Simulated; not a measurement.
# Mg3SeO: one candidate of a structure search, part 2 of 3

Where does this trial cell of Mg3SeO go when cell and atoms are let free?

DFT PBE, scalar-relativistic, plane waves, PAW. The steps go on from the part before.

## 4. Rough relaxation on the coarse mesh

input.yaml

```yaml
crystal:
  lattice:
    - [4.18622998, 0.0, 0.0]
    - [0.0, 4.18622998, 0.0]
    - [0.0, 0.0, 4.18622998]
  atoms:
    - { symbol: Mg, position: [0.5, 0.5, 0.0] }
    - { symbol: Mg, position: [0.0, 0.5, 0.5] }
    - { symbol: Mg, position: [0.5, 0.0, 0.5] }
    - { symbol: Se, position: [0.5, 0.5, 0.5] }
    - { symbol: O, position: [0.0, 0.0, 0.0] }
basis:
  ecutwfc: 420
kpoints:
  mp_grid: { grid: [4, 4, 4] }
hamiltonian:
  xc: pbe
scf:
  occupations: { method: gaussian, width: 0.1 }
  lower_state_search: "off"
output:
  forces: true
  stress: true
  eigenvalues: true
relax:
  adjacent_minimum: "off"
  f_tol: 0.04
  max_steps: 70
  cell: { stress_tol: 0.4 }
```

The run is started by

```bash
dft run input.yaml --threads 1 --pin off --max-ram 2560MiB --backend cpu --events-out ev --progress --plain --runs-dir out
```

The program printed:

```text
Warning: RAYON_NUM_THREADS=1 ignored (pool sized by the plan → 1); use --threads N
Engine: dft, x86_64-unknown-linux-gnu
Pseudopotentials: kind: paw
Pseudopotential: Mg, paw, valence charge 10, recommended cutoff 420 eV (normal), Mg.paw
Pseudopotential: Se, paw, valence charge 16, recommended cutoff 420 eV (normal), Se.paw
Pseudopotential: O, paw, valence charge 6, recommended cutoff 420 eV (normal), O.paw
Functional definition: PBE
  parameter kappa = 0.804
  parameter beta = 0.06672455060314922
  exchange = pbe_x(kappa = kappa, mu = beta*pi^2/3)
  correlation = pbe_c(beta = beta)
Crystal: 5 atoms, lattice volume = 73.362 Å³
Basis set: ecut = 420 eV, 1365 PW (Γ), exchange–correlation on 60×60×60 points (8 copies of the dense FFT grid, shifted against one another)
Bands: 32, of which v1, the nominal top of the filled ones, is band 26 counted from 1 (25 counted from 0)
Symmetry: 48 space group operations
Space group: Pm-3m (ITA 221), of the structure as read, at distance tolerance 4.2e-5 Å
k-points: 10 of 64
Non-local potential: Mg, projectors of the file, l = 0: 3, l = 1: 2, l = 2: 1
Non-local potential: Se, projectors of the file, l = 0: 2, l = 1: 2, l = 2: 3, l = 3: 1
Non-local potential: O, projectors of the file, l = 0: 2, l = 1: 2, l = 2: 1
PAW form: soft (Blöchl's): semilocal exchange-correlation on the pseudo side does not see the compensation charge
PAW one-centre angular grid: Mg, 110 points (default); XC on 64 Gauss nodes
PAW one-centre angular grid: Se, 590 points (default); XC on 64 Gauss nodes
PAW one-centre angular grid: O, 110 points (default); XC on 64 Gauss nodes
Initial density: superposition of atomic densities (neutral atoms: chi_scale 0, normalization atom), corrected by the library's trained network
Initial wavefunctions: pseudopotential atomic-orbital guess
Functional: x = pbe(κ = 0.804, μ = 0.2195149727645171), c = pbe(β = 0.06672455060314922)
SCF iter   1: F=—  HF=-11799.424276 eV  |F-HF|=—  |Δ(HF+E_count)|=         —  Δρ=1.52e-2  dr2=2.07e-1  ethr=1.77e-3  ⟨swp⟩=6.2  Hψ=1457  notcnv=0
preconditioner: auto → Resta (q_TF=auto, 2.576 Å⁻¹)  ε∞=3.9  [insulator: Δε(μ)=0.526 eV  Ē_g=10.717 eV  σ=0.100 eV  W_gap=0.67  n_scr=18 (ndim 8)  ℏωp=18.4 eV  f_vac=0.000  D(μ)=0.96/eV (n_scr^D=6)  ε∞_Penn≈3.9]
SCF iter   2: F=—  HF=-11799.400827 eV  |F-HF|=—  |Δ(HF+E_count)|=   2.34e-2  Δρ=7.16e-3  dr2=5.08e-2  ethr=3.98e-4  ⟨swp⟩=1.8  Hψ=421  notcnv=0
SCF iter   3: F=—  HF=-11799.394196 eV  |F-HF|=—  |Δ(HF+E_count)|=   6.63e-3  Δρ=8.82e-4  dr2=4.20e-4  ethr=9.77e-5  ⟨swp⟩=2.0  Hψ=359  notcnv=0
SCF iter   4: F=—  HF=-11799.394180 eV  |F-HF|=—  |Δ(HF+E_count)|=   1.59e-5  Δρ=2.17e-4  dr2=3.67e-5  ethr=8.07e-7  ⟨swp⟩=2.0  Hψ=368  notcnv=0
SCF iter   5: F=—  HF=-11799.394226 eV  |F-HF|=—  |Δ(HF+E_count)|=   4.59e-5  Δρ=5.39e-5  dr2=2.62e-6  ethr=7.06e-8  ⟨swp⟩=2.0  Hψ=388  notcnv=0
SCF iter   6: F=—  HF=-11799.394225 eV  |F-HF|=—  |Δ(HF+E_count)|=   3.07e-7  Δρ=1.37e-5  dr2=1.63e-7  ethr=5.04e-9  ⟨swp⟩=2.9  Hψ=572  notcnv=0
SCF iter   7: F=-11799.394225 eV  HF=-11799.394225 eV  |F-HF|=9.46e-10  |Δ(HF+E_count)|=   2.85e-8  Δρ=1.81e-6  dr2=2.41e-9  ethr=1.92e-10  ⟨swp⟩=7.8  Hψ=1348  notcnv=0
SCF 1 converged in 7 iterations: F = -11799.394225 eV  dr2 = 2.41e-9
relax step   1: F+E_penalty+E_count = -11799.39422546 eV  Δ(F+E_penalty+E_count) = +0.000e0 eV  max|allowed force component| = 3.411e-29 eV/Å  Δτ_max = 0.0000 Å  P = +51.261 GPa  Ω = 73.362 Å³  (7 SCF iters, dr2 threshold 1.00e-7 eV, accepted)
Crystal: 5 atoms, lattice volume = 84.622 Å³
Basis set: ecut = 420 eV, 1647 PW (Γ), exchange–correlation on 60×60×60 points (8 copies of the dense FFT grid, shifted against one another)
Initial density: handed on by an earlier stage of this run
Initial wavefunctions: those handed on with the density
iter 1 solved again at ethr=1.49e-3 eV; its pass at ethr=3.10e-3 eV (dr2=7.75e-1 eV) is discarded
SCF iter   1: F=—  HF=-11802.183816 eV  |F-HF|=—  |Δ(HF+E_count)|=         —  Δρ=2.27e-2  dr2=7.75e-1  ethr=1.49e-3  ⟨swp⟩=1.1  Hψ=1713  notcnv=0
preconditioner: auto → Resta (q_TF=auto, 2.516 Å⁻¹)  ε∞=5.2  [insulator: Δε(μ)=0.468 eV  Ē_g=7.394 eV  σ=0.100 eV  W_gap=0.76  n_scr=26 (ndim 8)  ℏωp=15.1 eV  f_vac=0.000  D(μ)=1.22/eV (n_scr^D=6)  ε∞_Penn≈5.2]
SCF iter   2: F=—  HF=-11802.081096 eV  |F-HF|=—  |Δ(HF+E_count)|=   1.03e-1  Δρ=1.06e-2  dr2=2.18e-1  ethr=1.49e-3  ⟨swp⟩=1.9  Hψ=359  notcnv=0
SCF iter   3: F=—  HF=-11802.034000 eV  |F-HF|=—  |Δ(HF+E_count)|=   4.71e-2  Δρ=1.51e-3  dr2=4.88e-3  ethr=4.19e-4  ⟨swp⟩=2.0  Hψ=596  notcnv=0  defer=8
SCF iter   4: F=—  HF=-11802.032649 eV  |F-HF|=—  |Δ(HF+E_count)|=   1.35e-3  Δρ=5.88e-4  dr2=4.48e-4  ethr=9.38e-6  ⟨swp⟩=2.0  Hψ=566  notcnv=0  defer=8
SCF iter   5: F=—  HF=-11802.031635 eV  |F-HF|=—  |Δ(HF+E_count)|=   1.01e-3  Δρ=3.64e-4  dr2=1.10e-4  ethr=8.61e-7  ⟨swp⟩=2.0  Hψ=543  notcnv=0  defer=8
SCF iter   6: F=—  HF=-11802.031926 eV  |F-HF|=—  |Δ(HF+E_count)|=   2.91e-4  Δρ=5.91e-5  dr2=2.83e-6  ethr=2.11e-7  ⟨swp⟩=2.0  Hψ=545  notcnv=0  defer=8
SCF iter   7: F=-11802.031921 eV  HF=-11802.031921 eV  |F-HF|=2.06e-7  |Δ(HF+E_count)|=   4.73e-6  Δρ=1.45e-5  dr2=2.03e-7  ethr=9.62e-10  ⟨swp⟩=9.4  Hψ=1718  notcnv=0
SCF 2 converged in 7 iterations: F = -11802.031921 eV  dr2 = 2.03e-7
relax step   2: F+E_penalty+E_count = -11802.03192108 eV  Δ(F+E_penalty+E_count) = -2.638e0 eV  max|allowed force component| = 4.667e-30 eV/Å  Δτ_max = 0.0000 Å  P = +26.499 GPa  Ω = 84.622 Å³  energy of the carried Pulay correction = -1.225e-2 eV  (7 SCF iters, dr2 threshold 5.00e-7 eV, accepted)
Crystal: 5 atoms, lattice volume = 96.980 Å³
Basis set: ecut = 420 eV, 1863 PW (Γ), exchange–correlation on 60×60×60 points (8 copies of the dense FFT grid, shifted against one another)
iter 1 solved again at ethr=1.38e-3 eV; its pass at ethr=3.10e-3 eV (dr2=7.17e-1 eV) is discarded
SCF iter   1: F=—  HF=-11803.530605 eV  |F-HF|=—  |Δ(HF+E_count)|=         —  Δρ=2.06e-2  dr2=7.18e-1  ethr=1.38e-3  ⟨swp⟩=1.6  Hψ=1800  notcnv=0
preconditioner: auto → Resta (q_TF=auto, 2.459 Å⁻¹)  ε∞=5.4  [insulator: Δε(μ)=0.263 eV  Ē_g=6.752 eV  σ=0.100 eV  W_gap=0.68  n_scr=26 (ndim 8)  ℏωp=14.1 eV  f_vac=0.000  D(μ)=1.25/eV (n_scr^D=6)  ε∞_Penn≈5.4]
SCF iter   2: F=—  HF=-11803.450262 eV  |F-HF|=—  |Δ(HF+E_count)|=   8.03e-2  Δρ=9.55e-3  dr2=1.88e-1  ethr=1.38e-3  ⟨swp⟩=2.0  Hψ=379  notcnv=0
SCF iter   3: F=—  HF=-11803.419694 eV  |F-HF|=—  |Δ(HF+E_count)|=   3.06e-2  Δρ=1.44e-3  dr2=5.75e-3  ethr=3.61e-4  ⟨swp⟩=2.0  Hψ=665  notcnv=0  defer=9
SCF iter   4: F=—  HF=-11803.415573 eV  |F-HF|=—  |Δ(HF+E_count)|=   4.12e-3  Δρ=1.04e-3  dr2=1.67e-3  ethr=1.11e-5  ⟨swp⟩=2.0  Hψ=547  notcnv=0  defer=9
SCF iter   5: F=—  HF=-11803.415084 eV  |F-HF|=—  |Δ(HF+E_count)|=   4.89e-4  Δρ=2.27e-4  dr2=7.19e-5  ethr=3.21e-6  ⟨swp⟩=2.0  Hψ=410  notcnv=0  defer=9
SCF iter   6: F=—  HF=-11803.415942 eV  |F-HF|=—  |Δ(HF+E_count)|=   8.58e-4  Δρ=6.29e-5  dr2=4.89e-6  ethr=1.38e-7  ⟨swp⟩=2.0  Hψ=550  notcnv=0  defer=9
SCF iter   7: F=-11803.415942 eV  HF=-11803.415942 eV  |F-HF|=9.32e-8  |Δ(HF+E_count)|=   6.27e-7  Δρ=1.20e-5  dr2=1.49e-7  ethr=9.62e-10  ⟨swp⟩=10.1  Hψ=1758  notcnv=0
SCF 3 converged in 7 iterations: F = -11803.415942 eV  dr2 = 1.49e-7
relax step   3: F+E_penalty+E_count = -11803.41594230 eV  Δ(F+E_penalty+E_count) = -1.384e0 eV  max|allowed force component| = 1.720e-29 eV/Å  Δτ_max = 0.0000 Å  P = +11.055 GPa  Ω = 96.980 Å³  energy of the carried Pulay correction = -2.385e-2 eV  (7 SCF iters, dr2 threshold 5.00e-7 eV, accepted)
[... 13 lines left out ...]
relax step   4: F+E_penalty+E_count = -11803.86525520 eV  Δ(F+E_penalty+E_count) = -4.493e-1 eV  max|allowed force component| = 2.368e-29 eV/Å  Δτ_max = 0.0000 Å  P = +2.710 GPa  Ω = 108.263 Å³  energy of the carried Pulay correction = -3.309e-2 eV  (8 SCF iters, dr2 threshold 5.00e-7 eV, accepted)
[... 12 lines left out ...]
relax step   5: F+E_penalty+E_count = -11803.90774167 eV  Δ(F+E_penalty+E_count) = -4.249e-2 eV  max|allowed force component| = 4.153e-29 eV/Å  Δτ_max = 0.0000 Å  P = +0.083 GPa  Ω = 113.787 Å³  energy of the carried Pulay correction = -3.722e-2 eV  (7 SCF iters, dr2 threshold 5.00e-7 eV, accepted)
[... 13 lines left out ...]
relax step   6: F+E_penalty+E_count = -11804.24258624 eV  Δ(F+E_penalty+E_count) = -3.348e-1 eV  max|allowed force component| = 8.004e-29 eV/Å  Δτ_max = 0.0000 Å  P = +3.325 GPa  Ω = 113.787 Å³  stress off target by 3.32e0 GPa  SCF on the basis re-selected at this cell (its energy is not comparable with the rows above)  (8 SCF iters)
[... 15 lines left out ...]
relax step   7: F+E_penalty+E_count = -11804.35197928 eV  Δ(F+E_penalty+E_count) = -1.094e-1 eV  max|allowed force component| = 1.434e-29 eV/Å  Δτ_max = 0.0000 Å  P = +0.599 GPa  Ω = 123.547 Å³  energy of the carried Pulay correction = -9.195e-3 eV  (8 SCF iters, dr2 threshold 5.00e-7 eV, accepted)
[... 13 lines left out ...]
relax step   8: F+E_penalty+E_count = -11804.35158458 eV  Δ(F+E_penalty+E_count) = +3.947e-4 eV  max|allowed force component| = 4.497e-29 eV/Å  Δτ_max = 0.0000 Å  P = -0.181 GPa  Ω = 126.660 Å³  energy of the carried Pulay correction = -1.354e-2 eV  (7 SCF iters, dr2 threshold 5.00e-7 eV, accepted)
iter 1 solved again at ethr=2.80e-6 eV; its pass at ethr=3.10e-3 eV (dr2=1.46e-3 eV) is discarded
SCF iter   1: F=—  HF=-11804.360850 eV  |F-HF|=—  |Δ(HF+E_count)|=         —  Δρ=8.30e-4  dr2=2.32e-4  ethr=2.80e-6  ⟨swp⟩=2.0  Hψ=1996  notcnv=0
preconditioner: auto → Resta (q_TF=auto, 2.352 Å⁻¹)  ε∞=6.1  [insulator: Δε(μ)=0.109 eV  Ē_g=5.484 eV  σ=0.100 eV  W_gap=0.52  n_scr=26 (ndim 8)  ℏωp=12.3 eV  f_vac=0.000  D(μ)=2.48/eV (n_scr^D=18)  ε∞_Penn≈6.1]
SCF iter   2: F=—  HF=-11804.364825 eV  |F-HF|=—  |Δ(HF+E_count)|=   3.97e-3  Δρ=3.73e-4  dr2=1.57e-5  ethr=4.46e-7  ⟨swp⟩=2.0  Hψ=371  notcnv=0
SCF iter   3: F=—  HF=-11804.366087 eV  |F-HF|=—  |Δ(HF+E_count)|=   1.26e-3  Δρ=7.23e-5  dr2=1.11e-6  ethr=3.02e-8  ⟨swp⟩=2.0  Hψ=412  notcnv=0
SCF iter   4: F=—  HF=-11804.366134 eV  |F-HF|=—  |Δ(HF+E_count)|=   4.78e-5  Δρ=7.80e-6  dr2=8.21e-8  ethr=2.13e-9  ⟨swp⟩=2.0  Hψ=410  notcnv=0
SCF iter   5: F=—  HF=-11804.366134 eV  |F-HF|=—  |Δ(HF+E_count)|=   3.06e-8  Δρ=1.28e-6  dr2=3.42e-9  ethr=1.58e-10  ⟨swp⟩=2.0  Hψ=411  notcnv=0
SCF iter   6: F=-11804.366134 eV  HF=-11804.366134 eV  |F-HF|=3.00e-10  |Δ(HF+E_count)|=  2.26e-10  Δρ=5.79e-7  dr2=3.65e-10  ethr=6.15e-12  ⟨swp⟩=4.0  Hψ=971  notcnv=0
SCF 9 converged in 6 iterations: F = -11804.366134 eV  dr2 = 3.65e-10
relax step   9: F+E_penalty+E_count = -11804.36613440 eV  Δ(F+E_penalty+E_count) = -1.455e-2 eV  max|allowed force component| = 1.042e-28 eV/Å  Δτ_max = 0.0000 Å  P = -0.151 GPa  Ω = 126.660 Å³  stress off target by 1.51e-1 GPa  SCF on the basis re-selected at this cell (its energy is not comparable with the rows above)  (6 SCF iters)
basis re-selected at this cell: Δ(F+E_penalty+E_count) = -1.455e-2 eV, ΔP = +0.030 GPa vs the last step (what re-selecting the basis moved, of the pressure what is left beyond the Pulay correction that the steps carried, after the strain that the cell walked since its last selection, with what the two solves' SCF thresholds leave and, on support functions, any second-order correction that the steps lacked; it is no measure of the basis error at this ecutwfc). This SCF's stress stands 1.51e-1 GPa from its target on what of the cell is left free (relax.cell.stress_tol is 4.00e-1 GPa) and its largest allowed force component is 1.04e-28 eV/Å (relax.f_tol is 4.00e-2 eV/Å): within both
SCF converged after 6 iterations
Free energy (F): -11804.366134 eV
Harris-Foulkes:  -11804.366134 eV  (|F-HF|=3.00e-10)
Internal energy: -11804.353849 eV  (E = F + TS)
E sigma→0 (E₀):  -11804.359992 eV
Entropy (-TS):   -0.012285 eV (-2.457 meV/atom)
Fermi energy:    4.952377 eV
--- Per-component energies (eV) ---
  E_band       = -1619.139372
  E_kinetic    = 512.274987
  E_local      = -8902.278165  (includes V_loc(G=0)·N_el)
  E_nonlocal   = -260.898966
  E_hartree    = 3616.281145
  E_xc         = -261.544213
  E_vxc        = -299.814259  (∫ρ·V_xc dr)
  E_paw        = -2945.624980  (= ΣΔE_a)
  E_vpaw       = 99.013381  (= ΣTr[D̂ρ^β])
  E_aug_tail   = 0.001616  (compensation charges beyond the density's cutoff)
  E_ewald      = -3562.565273
  E_smearing   = -0.012285  (= −TS)
  E_closure    = 0.000000  (closes the sum)
  Σ components = -11804.366134   (vs F -11804.366134, Δ=0.00e0)
--- Forces (eV/Å), atoms counted from 1 ---
  atom   1  Mg     0.00000000    -0.00000000     0.00000000
  atom   2  Mg     0.00000000     0.00000000     0.00000000
  atom   3  Mg     0.00000000     0.00000000     0.00000000
  atom   4  Se    -0.00000000    -0.00000000    -0.00000000
  atom   5  O     -0.00000000    -0.00000000    -0.00000000
  max |Σ_I F_I| component: 1.52e-28 eV/Å
--- Stress (GPa, compression-positive) ---
       -0.151327      -0.000000       0.000000
       -0.000000      -0.151327       0.000000
        0.000000       0.000000      -0.151327
  P = ⅓ Tr σ = -0.1513 GPa (-1.513 kbar)
--- Band table (eV; the first three rows and the last of 10) ---
  k-point 0: bands = ["-72.8275", "-72.8270", "-72.8270", "-44.6815", "-44.6815", "-44.6688", "-44.6688", "-44.6688", "-39.5966", "-39.5966", "-39.5966", "-39.5779", "-39.5779", "-39.5779", "-39.5778", "-39.5778", "-39.5778", "-10.9002", "-10.6843", "-0.9278", "-0.9278", "-0.9278", "2.2034", "3.5621", "3.5621", "3.5621", "4.6029", "4.6029", "8.8238", "8.8238", "8.8238", "9.1737"]
  k-point 1: bands = ["-72.8275", "-72.8271", "-72.8270", "-44.6818", "-44.6815", "-44.6688", "-44.6688", "-44.6688", "-39.5965", "-39.5965", "-39.5959", "-39.5782", "-39.5780", "-39.5780", "-39.5778", "-39.5778", "-39.5778", "-10.8564", "-10.6920", "-1.4303", "-0.8837", "-0.8837", "2.2503", "3.5082", "3.5082", "4.0198", "4.8657", "5.3893", "7.5728", "7.5728", "8.3988", "8.5290"]
  k-point 2: bands = ["-72.8274", "-72.8272", "-72.8270", "-44.6822", "-44.6815", "-44.6688", "-44.6688", "-44.6688", "-39.5964", "-39.5964", "-39.5952", "-39.5785", "-39.5781", "-39.5781", "-39.5779", "-39.5779", "-39.5778", "-10.8030", "-10.7087", "-1.8209", "-0.8378", "-0.8378", "2.1371", "3.4450", "3.4450", "4.9798", "5.2565", "5.5673", "7.0712", "7.0712", "7.3688", "9.1516"]
  k-point 9: bands = ["-72.8272", "-72.8272", "-72.8272", "-44.6825", "-44.6825", "-44.6688", "-44.6688", "-44.6688", "-39.6032", "-39.5913", "-39.5913", "-39.5804", "-39.5804", "-39.5804", "-39.5759", "-39.5759", "-39.5759", "-10.7922", "-10.5687", "-1.5874", "-1.5874", "-1.5874", "2.7248", "2.7248", "2.7248", "5.8205", "5.8205", "5.8205", "7.6831", "7.6831", "7.6831", "9.3315"]
--- Relaxed structure (7 steps of the walk, 7 accepted, 2 SCFs on fresh bases) ---
  F+E_penalty+E_count = -11804.36613440 eV   max|allowed force component| = 1.042e-28 eV/Å   (the final SCF, on the basis selected at the relaxed cell)
  cell:  # Å, volume = 126.6599 Å³
    - [5.022034438652286, -7.318533788671496e-33, 5.5209991739100757e-33]
    - [-7.318533788671496e-33, 5.022034438652286, -2.0543252740130515e-33]
    - [7.575324447923128e-33, -2.311115933264683e-33, 5.022034438652286]
  atoms:
    - { symbol: Mg, position: [0.49999999999999994, 0.49999999999999994, 2.995202495073482e-39] }
    - { symbol: Mg, position: [-1.51856765606004e-36, 0.49999999999999994, 0.49999999999999994] }
    - { symbol: Mg, position: [0.49999999999999994, 1.8869775607609146e-37, 0.49999999999999994] }
    - { symbol: Se, position: [0.49999999999999994, 0.49999999999999994, 0.49999999999999994] }
    - { symbol: O, position: [2.210459428600326e-36, -3.5942429726376236e-38, 1.976833635351683e-37] }
```

Run time: 35 s. Hardware: 1 thread of Intel Xeon at 2.50GHz (Skylake/Cascade Lake), shared host; peak memory 0.41 GiB.

Step by step:

| step | E - E(step 1) (eV/cell) | largest force component (eV/Å) | pressure (GPa) | volume (Å³) |
| --- | --- | --- | --- | --- |
| 1 | 0.0000 | 0.0000 | 51.26 | 73.36 |
| 2 | -2.6377 | 0.0000 | 26.50 | 84.62 |
| 3 | -4.0217 | 0.0000 | 11.06 | 96.98 |
| 4 | -4.4710 | 0.0000 | 2.71 | 108.26 |
| 5 | -4.5135 | 0.0000 | 0.08 | 113.79 |
| 6 | -4.8484 | 0.0000 | 3.32 | 113.79 |
| 7 | -4.9578 | 0.0000 | 0.60 | 123.55 |
| 8 | -4.9574 | 0.0000 | -0.18 | 126.66 |
| 9 | -4.9719 | 0.0000 | -0.15 | 126.66 |

Step 1 is the start. Steps 6, 9 each repeat the geometry before them on a plane-wave basis chosen anew, so the energy can jump there without any move.

|  | before | after | change |
| --- | --- | --- | --- |
| a (Å) | 4.186 | 5.022 | +20.0 % |
| b (Å) | 4.186 | 5.022 | +20.0 % |
| c (Å) | 4.186 | 5.022 | +20.0 % |
| volume (Å³/atom) | 14.67 | 25.33 | +72.7 % |
| shortest distance (Å) | 2.093 | 2.511 | +20.0 % |
| space group (0.01 Å) | Pm-3m | Pm-3m | same |

Forces and stress were held to the start's 48 operations: a distortion of lower symmetry was not tested.

(Continued in part 3 of 3.)
